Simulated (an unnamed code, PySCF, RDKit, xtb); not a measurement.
# Isomers of C6H5N, a sample narrowed down

Which of a sample of isomers of C6H5N is the most stable in the gas at 298.15 K, and what are its properties? The sample is small against all isomers, and the most stable one of this formula need not be in it. One structure proposed beforehand is put among the starts (marked given), to see whether the search confirms or beats it.

Plan: many cheap relaxations first (GFN2-xTB), then density-functional screening, relaxation at r2SCAN-D4/def2-SVP, vibrations (at GFN2-xTB) and a final energy. The numbers are computed, not measured.

5 further runs of the same task are left out: 5 set aside as unsound or not needed.

### 1 Possible bonding patterns

Isomers were drawn by moving bonds and hydrogen atoms under normal valences; this is a sample, not all of them. O–O, O–halogen and N–halogen bonds and N–N–N chains are not drawn. That gives 40 candidates, of which 5 could not be built in three dimensions.

c045 C=C=C/C=C/C#N; c055 C1=NC=C1C1=CC1; c101 CC1=C(C#N)C=C1; c122 C1=NC/1=C/C1=CC1; c135 C=C(C#N)C1C=C1; c141 N#CC1C=CC=C1; c151 C#C/C(C#N)=C/C; c153 N#C/C=C1/C=CC1; c205 C=C=C/C=C\C#N; c223 C#CC/C=C/C#N; c242 C#C/N=C1\C=CC1; c314 C#C/C(C#N)=C\C; c386 N#CCC1=CC=C1; c389 N#C/C=C/C1C=C1; c429 C=C=C(C#N)C=C; c441 C=C1C=C[C@@H]1C#N; c486 C1=CC1C1=CC=N1; c507 N#C/C=C1\C=CC1; c528 C1=NC/1=C\C1=CC1; c534 C1=NC(C2=CC2)=C1; c559 C=C1CC=C1C#N; c563 C=CC=C=CC#N; c628 N#CC1=CC=CC1; c650 C#CC/C=C\C#N; c667 C#C/C=C/CC#N; c698 N#C/C=C\C1C=C1; c713 C#C/C=C\CC#N; c736 N=C=CC1=CC=C1; c759 N#C/C=C/C1=CC1; c761 C#CN=C=CC=C; c807 C1=CC(C2=CN2)=C1; c839 C#C/N=C1/C=CC1; c862 N#C/C=C\C1=CC1; c926 N#CC1=CCC=C1; c965 C#C[C@H](C#N)C=C.

Candidates are built by distance geometry, with a force field where one applies, in up to four conformers (letters a to d). 2 starts with atoms placed at random are added, to find patterns that the rules miss.

### 2 Cheap relaxation of all starts

All 49 starts are relaxed the same way. One of them, c135a (drawn by moving bonds, embedded by distance geometry and MMFF94), in full:

File start.xyz:

```xyz
12
c135a
C     -0.679231    -0.374993     0.594116
C     -0.326231    -1.456418    -0.129959
C     -0.295617    -2.733198     0.441488
C      0.059722    -1.388355    -1.549884
C      1.441805    -1.553106    -1.860692
C      1.017928    -0.364358    -1.970624
N     -0.261723    -3.772361     0.960710
H     -0.991080    -0.510570     1.634230
H     -0.807799     0.643857     0.200090
H     -0.695828    -1.660176    -2.278720
H      2.164594    -2.308466    -2.034933
H      1.207947     0.645662    -2.174251
```

Run with:

```
$ xtb start.xyz --gfn 2 --opt
```

What it wrote (excerpt; [...] marks lines left out):

```text
* xtb version 6.7.1
[...]
          :  # basis functions                  33          :
[...]
          :  # electrons                        34          :
[...]
          :  Hamiltonian                  GFN2-xTB          :
[...]
          :  net charge                          0          :
          :  unpaired electrons                  0          :
[...]
   *** convergence criteria satisfied after 12 iterations ***
[...]
   *** GEOMETRY OPTIMIZATION CONVERGED AFTER 44 ITERATIONS ***
[...]
   *** convergence criteria satisfied after 3 iterations ***
[...]
         ::                     SUMMARY                     ::
         :::::::::::::::::::::::::::::::::::::::::::::::::::::
         :: total energy             -18.145448350770 Eh    ::
         :: gradient norm              0.000448497908 Eh/a0 ::
         :: HOMO-LUMO gap              3.728071212583 eV    ::
         ::.................................................::
         :: SCC energy               -18.528930100946 Eh    ::
         :: -> isotropic ES            0.009152417076 Eh    ::
         :: -> anisotropic ES          0.001556205937 Eh    ::
         :: -> anisotropic XC          0.028668685552 Eh    ::
         :: -> dispersion             -0.007990853208 Eh    ::
         :: repulsion energy           0.383481750176 Eh    ::
         :: add. restraining           0.000000000000 Eh    ::
         :: total charge              -0.000000000000 e     ::
         :::::::::::::::::::::::::::::::::::::::::::::::::::::
[...]
        17        2.0000           -0.4061750             -11.0526 (HOMO)
        18                         -0.2691710              -7.3245 (LUMO)
[...]
          | TOTAL ENERGY              -18.145448350770 Eh   |
          | GRADIENT NORM               0.000448497908 Eh/α |
          | HOMO-LUMO GAP               3.728071212583 eV   |
           -------------------------------------------------
[...]
```

Hardware: 2 threads of Intel Xeon Platinum 8488C (Sapphire Rapids), shared host.

### 3 Distinct minima at GFN2-xTB

49 of the 49 relaxations converged; 1 ended on a minimum already found. 48 distinct structures remain, the lowest 22 here:

```
label  start       SMILES after     spin  energy (kcal/mol)
c628a  drawn       N#CC1=CC=CC1  singlet                0.0
c926a  given       N#CC1=CCC=C1  singlet                2.0
c141a  drawn       N#CC1C=CC=C1  singlet                6.7
c153a  drawn     N#C/C=C1/C=CC1  singlet               28.6
c507a  drawn     N#C/C=C1\C=CC1  singlet               28.8
c559a  drawn       C=C1CC=C1C#N  singlet               29.3
c441a  drawn  C=C1C=C[C@@H]1C#N  singlet               32.5
c151a  drawn     C#C/C(C#N)=C/C  singlet               37.6
c314a  drawn     C#C/C(C#N)=C\C  singlet               37.6
c045a  drawn      C=C=C/C=C/C#N  singlet               37.9
c205a  drawn      C=C=C/C=C\C#N  singlet               37.9
c045b  drawn      C=C=C/C=C/C#N  singlet               38.7
c205b  drawn      C=C=C/C=C\C#N  singlet               39.0
c713a  drawn       C#C/C=C\CC#N  singlet               40.2
c563a  drawn        C=CC=C=CC#N  singlet               40.4
c667a  drawn       C#C/C=C/CC#N  singlet               40.6
c667b  drawn       C#C/C=C/CC#N  singlet               40.8
c429a  drawn      C=C=C(C#N)C=C  singlet               41.0
c223b  drawn       C#CC/C=C/C#N  singlet               41.3
c650a  drawn       C#CC/C=C\C#N  singlet               41.7
c223a  drawn       C#CC/C=C/C#N  singlet               41.8
c839a  drawn     C#C/N=C1/C=CC1  singlet               44.0
```

### 4 Single points on the low minima

A choice of the minima (the low ones first, few conformers of a pattern, up to a cap) and the lowest that fell apart get a single point at r2SCAN-D4/def2-SVP on the tight-binding geometry, and one at HF/STO-3G for comparison. The lowest singlets are also tried as triplets at the same geometry (label ending in t). The first, c628a:

File input.yaml:

```yaml
basis:
  gaussian: {orbitals: def2-SVP}
crystal:
  periodic: [false, false, false]
  atoms:
    - {symbol: C, position_ang: [-2.568936, 1.903784, -0.006917]}
    - {symbol: C, position_ang: [-1.647438, 0.859572, 0.099283]}
    - {symbol: C, position_ang: [-1.687057, -0.196404, 0.947803]}
    - {symbol: C, position_ang: [-0.535059, -1.026803, 0.720116]}
    - {symbol: C, position_ang: [0.214231, -0.494103, -0.259598]}
    - {symbol: C, position_ang: [-0.417191, 0.760658, -0.754727]}
    - {symbol: N, position_ang: [-3.318833, 2.769215, -0.101228]}
    - {symbol: H, position_ang: [-2.451750, -0.391971, 1.677876]}
    - {symbol: H, position_ang: [-0.333794, -1.929069, 1.268368]}
    - {symbol: H, position_ang: [1.134983, -0.878843, -0.657363]}
    - {symbol: H, position_ang: [-0.666553, 0.704430, -1.816949]}
    - {symbol: H, position_ang: [0.234007, 1.628451, -0.626522]}
hamiltonian: {xc: {name: r2SCAN}, dispersion: d4}
scf: {lower_state_search: "off"}
```

Run with:

```
$ dft run input.yaml --threads 2 --pin off --max-ram 4350MiB --events-out events.jsonl --progress --plain --runs-dir runs
```

What it wrote (excerpt; [...] marks lines left out):

```text
Warning: RAYON_NUM_THREADS=2 ignored (pool sized by the plan → 2); use --threads N
Functional definition: r2SCAN
  name "r2SCAN"
[...]
1410 factors; their error is unknown
[...]
mean field -7781.51196595 eV, -285.9652902504 hartree, gradient 9.6e-6 eV, S^2 0.000000; 0 other end points of the search recorded, 0 dependent functions left out
reference -7781.51197487 eV, -285.9652905782 hartree; 24, 24 occupied and 99, 99 virtual orbitals, 1410 factors
Total energy: -7781.58719021 eV, -285.9680546911 hartree
Checks for a lower state left out: stability, starts, cluster_reference, orbital_swaps, neighbouring_geometries, increment
```

Run time: 1.4 s. Hardware: 2 threads of Intel Xeon Platinum 8488C (Sapphire Rapids), shared host; peak memory 0.17 GiB.

Relative energies in kcal/mol, each column from its lowest structure that stays in one piece:

```
 label          SMILES     spin  GFN2-xTB  HF/STO-3G  r2SCAN-D4/def2-SVP
 c628a    N#CC1=CC=CC1  singlet       0.0        0.0                 0.0
 c926a    N#CC1=CCC=C1  singlet       2.0        0.6                 2.6
 c141a    N#CC1C=CC=C1  singlet       6.7        7.6                10.5
 c153a  N#C/C=C1/C=CC1  singlet      28.6       33.4                29.9
 c507a  N#C/C=C1\C=CC1  singlet      28.8       33.5                30.1
 c559a    C=C1CC=C1C#N  singlet      29.3       33.9                31.4
c628at    N#CC1=CC=CC1  triplet         –          –                58.9
c926at    N#CC1=CCC=C1  triplet         –          –                65.6
c141at    N#CC1C=CC=C1  triplet         –          –                77.2
```

### 5 Refinement at r2SCAN-D4/def2-SVP

3 candidates are relaxed at r2SCAN-D4/def2-SVP (chosen among the lowest in one piece). The first, c628a:

File input.yaml:

```yaml
basis:
  gaussian:
    orbitals: def2-SVP
crystal:
  periodic: [false, false, false]
  atoms:
    - symbol: C
      position_ang: [-2.568936, 1.903784, -0.006917]
    - symbol: C
      position_ang: [-1.647438, 0.859572, 0.099283]
    - symbol: C
      position_ang: [-1.687057, -0.196404, 0.947803]
    - symbol: C
      position_ang: [-0.535059, -1.026803, 0.720116]
    - symbol: C
      position_ang: [0.214231, -0.494103, -0.259598]
    - symbol: C
      position_ang: [-0.417191, 0.760658, -0.754727]
    - symbol: "N"
      position_ang: [-3.318833, 2.769215, -0.101228]
    - symbol: H
      position_ang: [-2.451750, -0.391971, 1.677876]
    - symbol: H
      position_ang: [-0.333794, -1.929069, 1.268368]
    - symbol: H
      position_ang: [1.134983, -0.878843, -0.657363]
    - symbol: H
      position_ang: [-0.666553, 0.704430, -1.816949]
    - symbol: H
      position_ang: [0.234007, 1.628451, -0.626522]
total_charge: 0
hamiltonian:
  xc: {name: r2SCAN}
  dispersion: d4
scf:
  lower_state_search: "off"
relax:
  f_tol: 0.006
```

Run with:

```
$ dft run input.yaml --threads 2 --pin off --max-ram 4350MiB --events-out events.jsonl --progress --plain --runs-dir runs
```

What it wrote (excerpt; [...] marks lines left out):

```text
Warning: RAYON_NUM_THREADS=2 ignored (pool sized by the plan → 2); use --threads N
[...]
Functional definition: r2SCAN
  name "r2SCAN"
[...]
1410 factors; their error is unknown
[...]
mean field -7781.51196430 eV, -285.9652901898 hartree, gradient 8.0e-6 eV, S^2 0.000000; 0 other end points of the search recorded, 0 dependent functions left out
[...]
reference -7781.51197322 eV, -285.9652905175 hartree; 24, 24 occupied and 99, 99 virtual orbitals, 1410 factors
[...]
Atom 8 at    -0.314716    -1.959650     1.274659 Å, force     0.000180     0.000209    -0.000124 eV/Å
Atom 9 at     1.161853    -0.901253    -0.663615 Å, force     0.000243     0.000140    -0.000540 eV/Å
Atom 10 at    -0.661206     0.713737    -1.831265 Å, force     0.000462     0.000748    -0.000263 eV/Å
Atom 11 at     0.244933     1.639154    -0.635595 Å, force     0.000082     0.000057    -0.000922 eV/Å
Dipole moment:     0.678083    -0.651488    -0.009701 e Å
Checks for a lower state left out: stability, starts, cluster_reference, orbital_swaps, neighbouring_geometries, increment
```

It took 10 s on 2 threads of Intel Xeon Platinum 8488C (Sapphire Rapids), shared host; peak memory 0.18 GiB.

Energy change by step (eV): 0.0000, -0.0718, -0.0757, -0.0759, -0.0760, -0.0760.

After the run. Bond lengths: C1–C2 1.414 Å, C2–C3 1.369 Å, C3–C4 1.453 Å, C4–C5 1.359 Å, C2–C6 1.507 Å, C5–C6 1.494 Å, C1–N7 1.168 Å, C3–H8 1.092 Å, C4–H9 1.092 Å, C5–H10 1.091 Å, C6–H11 1.107 Å, C6–H12 1.107 Å. Some angles: C1–C2–C3 127.2°, C1–C2–C6 124.1°, C3–C2–C6 108.7°, C2–C1–N7 178.7°, C2–C3–C4 109.2°, C3–C4–C5 109.3°, C4–C5–C6 109.5°, C2–C6–C5 103.3°, C2–C3–H8 125.3°, C4–C3–H8 125.5°.

### 6 After refinement

```csv
label,spin,r2SCAN-D4/def2-SVP (kcal/mol),"r2SCAN-D4/def2-SVP, relaxed (kcal/mol)",time
c628a,singlet,0.0,0.0,10 s
c926a,singlet,2.6,2.5,8.7 s
c141a,singlet,10.5,10.0,15 s
```

c628a: Bond lengths: C1–C2 1.414 Å, C2–C3 1.369 Å, C3–C4 1.453 Å, C4–C5 1.359 Å, C2–C6 1.507 Å, C5–C6 1.494 Å, C1–N7 1.168 Å, C3–H8 1.092 Å, C4–H9 1.092 Å, C5–H10 1.091 Å, C6–H11 1.107 Å, C6–H12 1.107 Å. Some angles: C1–C2–C3 127.2°, C1–C2–C6 124.1°, C3–C2–C6 108.7°, C2–C1–N7 178.7°, C2–C3–C4 109.2°, C3–C4–C5 109.3°, C4–C5–C6 109.5°, C2–C6–C5 103.3°, C2–C3–H8 125.3°, C4–C3–H8 125.5°.

c926a: Bond lengths: C1–C2 1.424 Å, C2–C3 1.366 Å, C3–C4 1.493 Å, C4–C5 1.498 Å, C2–C6 1.474 Å, C5–C6 1.353 Å, C1–N7 1.166 Å, C3–H8 1.091 Å, C4–H9 1.108 Å, C4–H10 1.108 Å, C5–H11 1.091 Å, C6–H12 1.091 Å. Some angles: C1–C2–C3 126.1°, C1–C2–C6 124.5°, C3–C2–C6 109.4°, C2–C1–N7 179.1°, C2–C3–C4 108.5°, C3–C4–C5 104.1°, C4–C5–C6 109.4°, C2–C6–C5 108.6°, C2–C3–H8 126.2°, C4–C3–H8 125.3°.

c141a: Bond lengths: C1–C2 1.462 Å, C2–C3 1.514 Å, C3–C4 1.352 Å, C4–C5 1.466 Å, C2–C6 1.514 Å, C5–C6 1.352 Å, C1–N7 1.163 Å, C2–H8 1.112 Å, C3–H9 1.090 Å, C4–H10 1.092 Å, C5–H11 1.092 Å, C6–H12 1.090 Å. Some angles: C1–C2–C3 114.1°, C1–C2–C6 114.1°, C3–C2–C6 103.6°, C2–C1–N7 179.8°, C2–C3–C4 108.4°, C3–C4–C5 109.7°, C4–C5–C6 109.7°, C2–C6–C5 108.4°, C1–C2–H8 107.3°, C3–C2–H8 108.8°.

### 7 Vibrations and thermal terms

The lowest few in one piece go on as finalists. In this search the thermal terms come from GFN2-xTB at its own nearest minimum. The first, c628a:

File start.xyz:

```xyz
12
c628a
C     -2.590636     1.919427    -0.002656
C     -1.650937     0.868030     0.098773
C     -1.691798    -0.199153     0.955801
C     -0.529242    -1.040563     0.725918
C      0.227726    -0.501019    -0.265472
C     -0.412858     0.757014    -0.753657
N     -3.352251     2.799378    -0.106424
H     -2.474256    -0.386185     1.693675
H     -0.314716    -1.959650     1.274659
H      1.161853    -0.901253    -0.663615
H     -0.661206     0.713737    -1.831265
H      0.244933     1.639154    -0.635595
```

Run with:

```
$ xtb start.xyz --gfn 2 --ohess tight
```

What it wrote (excerpt; [...] marks lines left out):

```text
[...]
         ::                     SUMMARY                     ::
         :::::::::::::::::::::::::::::::::::::::::::::::::::::
         :: total energy             -18.239074896009 Eh    ::
         :: gradient norm              0.000122502073 Eh/a0 ::
         :: HOMO-LUMO gap              3.119156773779 eV    ::
         ::.................................................::
         :: SCC energy               -18.605649935285 Eh    ::
         :: -> isotropic ES            0.009898808185 Eh    ::
         :: -> anisotropic ES          0.002482521339 Eh    ::
         :: -> anisotropic XC          0.025206116869 Eh    ::
         :: -> dispersion             -0.008156210657 Eh    ::
         :: repulsion energy           0.366575039275 Eh    ::
         :: add. restraining           0.000000000000 Eh    ::
         :: total charge               0.000000000000 e     ::
         :::::::::::::::::::::::::::::::::::::::::::::::::::::
[...]
          | TOTAL ENERGY              -18.239074896013 Eh   |
          | TOTAL ENTHALPY            -18.142854599406 Eh   |
          | TOTAL FREE ENERGY         -18.179420349804 Eh   |
          | GRADIENT NORM               0.000122558912 Eh/α |
[...]
```

Hardware: 2 threads of Intel Xeon Platinum 8488C (Sapphire Rapids), shared host.

### 8 Thermal terms of the finalists

As xtb prints them, at 298.15 K, with its own treatment of low modes:

```csv
label,SMILES,spin,lowest mode (cm⁻¹),zero-point (kcal/mol),G − E (kcal/mol)
c628a,N#CC1=CC=CC1,singlet,145,56.1,37.4
c926a,N#CC1=CCC=C1,singlet,149,56.0,37.4
c141a,N#CC1C=CC=C1,singlet,102,56.0,37.3
```

### 9 The final energy

Single points at CCSD(T)/def2-SVP + MP2/def2-TZVPP - MP2/def2-SVP on the refined geometries decide the order.

c628a, CCSD(T)/def2-SVP:

File input.yaml:

```yaml
basis:
  gaussian: {orbitals: def2-SVP}
crystal:
  periodic: [false, false, false]
  atoms:
    - {symbol: C, position_ang: [-2.590636, 1.919427, -0.002656]}
    - {symbol: C, position_ang: [-1.650937, 0.868030, 0.098773]}
    - {symbol: C, position_ang: [-1.691798, -0.199153, 0.955801]}
    - {symbol: C, position_ang: [-0.529242, -1.040563, 0.725918]}
    - {symbol: C, position_ang: [0.227726, -0.501019, -0.265472]}
    - {symbol: C, position_ang: [-0.412858, 0.757014, -0.753657]}
    - {symbol: "N", position_ang: [-3.352251, 2.799378, -0.106424]}
    - {symbol: H, position_ang: [-2.474256, -0.386185, 1.693675]}
    - {symbol: H, position_ang: [-0.314716, -1.959650, 1.274659]}
    - {symbol: H, position_ang: [1.161853, -0.901253, -0.663615]}
    - {symbol: H, position_ang: [-0.661206, 0.713737, -1.831265]}
    - {symbol: H, position_ang: [0.244933, 1.639154, -0.635595]}
correlation: {method: ccsd_t, frozen_orbitals: {"N": 1, H: 0, C: 1}}
```

Run with:

```
$ dft run input.yaml --threads 2 --pin off --max-ram 4350MiB --events-out events.jsonl --progress --plain --runs-dir runs
```

What it wrote (excerpt; [...] marks lines left out):

```text
Warning: RAYON_NUM_THREADS=2 ignored (pool sized by the plan → 2); use --threads N
Functional definition: HF
  name "HF"
[...]
1279 factors; integrals over basis functions are off by at most 1.1e-3 eV
[...]
mean field -7736.49462898 eV, -284.3109336306 hartree, gradient 2.2e-6 eV, S^2 0.000000; 0 other end points of the search recorded, 0 dependent functions left out; unrestricted orbitals would lower it
7 core orbitals not correlated: weight in the atoms' cores, before any rotation towards them, 1.000 or more for the frozen orbitals, at most 0.000 for the correlated occupied ones
reference -7736.49462898 eV, -284.3109336306 hartree; 17, 17 occupied and 99, 99 virtual orbitals, 1279 factors
second order -25.44413734 eV of doubles, -0.00000000 eV of singles
cycle   1  -25.46373033 eV  change   -2.0e-2 eV  update   1.3e-1
[...]
cycle  11  -26.46086006 eV  change    1.0e-5 eV  update   8.4e-6
perturbative correction -1.18390406 eV, -0.0435076719 hartree
Total energy: -7764.13939310 eV, -285.3268599739 hartree
```

Run time: 16 s. Hardware: 2 threads of Intel Xeon Platinum 8488C (Sapphire Rapids), shared host; peak memory 0.81 GiB.

### 10 c628a at MP2/def2-TZVPP

input.yaml, as its differences from that of step 9:

```diff
@@ -1,3 +1 @@
-basis:
-  gaussian: {orbitals: def2-SVP}
 crystal:
@@ -17,2 +15,5 @@
     - {symbol: H, position_ang: [0.244933, 1.639154, -0.635595]}
-correlation: {method: ccsd_t, frozen_orbitals: {"N": 1, H: 0, C: 1}}
+basis:
+  gaussian: {orbitals: def2-TZVPP}
+total_charge: 0
+correlation: {method: mp2, frozen_orbitals: {"N": 1, H: 0, C: 1}}
```

Run with:

```
$ dft run input.yaml --threads 2 --pin off --max-ram 4350MiB --events-out events.jsonl --progress --plain --runs-dir runs
```

What it wrote (excerpt; [...] marks lines left out):

```text
Warning: RAYON_NUM_THREADS=2 ignored (pool sized by the plan → 2); use --threads N
Functional definition: HF
  name "HF"
[...]
1748 factors; integrals over basis functions are off by at most 9.5e-4 eV
[...]
mean field -7745.11000913 eV, -284.6275430115 hartree, gradient 5.8e-6 eV, S^2 0.000000; 0 other end points of the search recorded, 0 dependent functions left out; unrestricted orbitals would lower it
[...]
7 core orbitals not correlated: weight in the atoms' cores, before any rotation towards them, 1.000 or more for the frozen orbitals, at most 0.000 for the correlated occupied ones
reference -7745.11000913 eV, -284.6275430115 hartree; 17, 17 occupied and 263, 263 virtual orbitals, 1748 factors
second order -30.73495413 eV of doubles, -0.00000000 eV of singles
Total energy: -7775.84496327 eV, -285.7570317430 hartree
```

It took 8.7 s on 2 threads of Intel Xeon Platinum 8488C (Sapphire Rapids), shared host; peak memory 0.85 GiB.

### 11 c926a at CCSD(T)/def2-SVP

File input.yaml:

```yaml
crystal:
  periodic: [false, false, false]
  atoms:
    - {symbol: C, position_ang: [0.600007, -2.203059, 0.690120]}
    - {symbol: C, position_ang: [0.248816, -0.888061, 0.271843]}
    - {symbol: C, position_ang: [-0.508145, 0.004580, 0.975463]}
    - {symbol: C, position_ang: [-0.630489, 1.256907, 0.172543]}
    - {symbol: C, position_ang: [0.148796, 0.970040, -1.073694]}
    - {symbol: C, position_ang: [0.657374, -0.282034, -1.007873]}
    - {symbol: "N", position_ang: [0.896836, -3.282127, 1.017550]}
    - {symbol: H, position_ang: [-0.952129, -0.160990, 1.957832]}
    - {symbol: H, position_ang: [-1.689242, 1.505426, -0.040975]}
    - {symbol: H, position_ang: [-0.237425, 2.135831, 0.721443]}
    - {symbol: H, position_ang: [0.272956, 1.677656, -1.895137]}
    - {symbol: H, position_ang: [1.269641, -0.789366, -1.755114]}
basis:
  gaussian:
    orbitals: def2-SVP
magnetization:
  spin_polarized: false
  initial_magnetization: 0
correlation:
  method: ccsd_t
  frozen_orbitals: {"N": 1, H: 0, C: 1}
```

Run with:

```
$ dft run input.yaml --threads 2 --pin off --max-ram 4350MiB --events-out events.jsonl --progress --plain --runs-dir runs
```

What it wrote (excerpt; [...] marks lines left out):

```text
Warning: RAYON_NUM_THREADS=2 ignored (pool sized by the plan → 2); use --threads N
Functional definition: HF
  name "HF"
[...]
1278 factors; integrals over basis functions are off by at most 1.4e-3 eV
[...]
mean field -7736.44716807 eV, -284.3091894744 hartree, gradient 1.6e-6 eV, S^2 0.000000; 0 other end points of the search recorded, 0 dependent functions left out; unrestricted orbitals would lower it
7 core orbitals not correlated: weight in the atoms' cores, before any rotation towards them, 1.000 or more for the frozen orbitals, at most 0.000 for the correlated occupied ones
reference -7736.44716807 eV, -284.3091894744 hartree; 17, 17 occupied and 99, 99 virtual orbitals, 1278 factors
second order -25.42693166 eV of doubles, -0.00000000 eV of singles
cycle   1  -25.47740116 eV  change   -5.0e-2 eV  update   1.3e-1
[...]
cycle  10  -26.46648929 eV  change    3.5e-5 eV  update   1.9e-5
perturbative correction -1.17351538 eV, -0.0431258946 hartree
Total energy: -7764.08717273 eV, -285.3249409107 hartree
```

Wall time 15 s (2 threads of Intel Xeon Platinum 8488C (Sapphire Rapids), shared host); peak memory 0.81 GiB.

For c628a, c926a, c141a the log finds that unrestricted Hartree-Fock orbitals lie lower, a sign to watch the closed-shell reference there.

(Part 1 of 2 ends here.)
